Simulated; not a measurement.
# YbH2: one cell, many SCF starts

Computed with an electronic-structure code (DFT PBE, PAW, plane waves, scalar-relativistic, unless a step's input says otherwise).

### Step 1. Starting point

The structure is cubic, space group Fm-3m (No. 225). The conventional cell has a = 5.260 Å, b = 5.260 Å, c = 5.260 Å, α = 90.00°, β = 90.00°, γ = 90.00°. H (site symmetry -43m) has 4 Yb at 2.28 Å as nearest neighbours. Around Yb (site symmetry m-3m) lie 8 H at 2.28 Å.

Coordinates:

```xyz
6
Lattice="0.0000 2.6300 2.6300 2.6300 0.0000 2.6300 5.2600 5.2600 0.0000" Properties=species:S:1:pos:R:3 pbc="T T T"
H     1.3150    1.3150    1.3150
H     3.9450    3.9450    1.3150
H     3.9450    3.9450    3.9450
H     6.5750    6.5750    3.9450
Yb    0.0000    0.0000    0.0000
Yb    2.6300    2.6300    0.0000
```

Atoms are counted from 1 in the order of input.yaml (Yb6 and so on).

First come: parallel moments, plain SCF; opposed moments +-, plain SCF; no spin polarisation; spin on, no moments given (the program may seed its own), plain SCF. What is tried next depends on their ends.

“Plain SCF” means no search for lower states. 

Moments by site are taken inside atomic spheres; the rest lies between them.

### Step 2. Parallel moments, plain SCF

Contents of input.yaml:

```yaml
crystal:
  lattice:
    - [0.0, 2.63, 2.63]
    - [2.63, 0.0, 2.63]
    - [5.26, 5.26, 0.0]
  atoms:
    - { symbol: H, position: [0.25, 0.25, 0.125] }
    - { symbol: H, position: [0.25, 0.25, 0.625] }
    - { symbol: H, position: [0.75, 0.75, 0.375] }
    - { symbol: H, position: [0.75, 0.75, 0.875] }
    - { symbol: Yb, position: [0.0, 0.0, 0.0], spin: 1.0 }
    - { symbol: Yb, position: [0.0, 0.0, 0.5], spin: 1.0 }
magnetization:
  spin_polarized: true
hamiltonian:
  xc: pbe
  pseudopotentials: { kind: paw }
basis:
  ecutwfc: 420
kpoints:
  mp_grid: { grid: [6, 6, 3] }
scf:
  occupations: { method: fermi_dirac, width: 0.1 }
  lower_state_search: "off"
output:
  forces: true
  stress: true
```

Q: Estimate wall time and peak memory on 2 threads of an x86-64 CPU, shared host.

About 5 s, with a peak of 0.43 GiB.
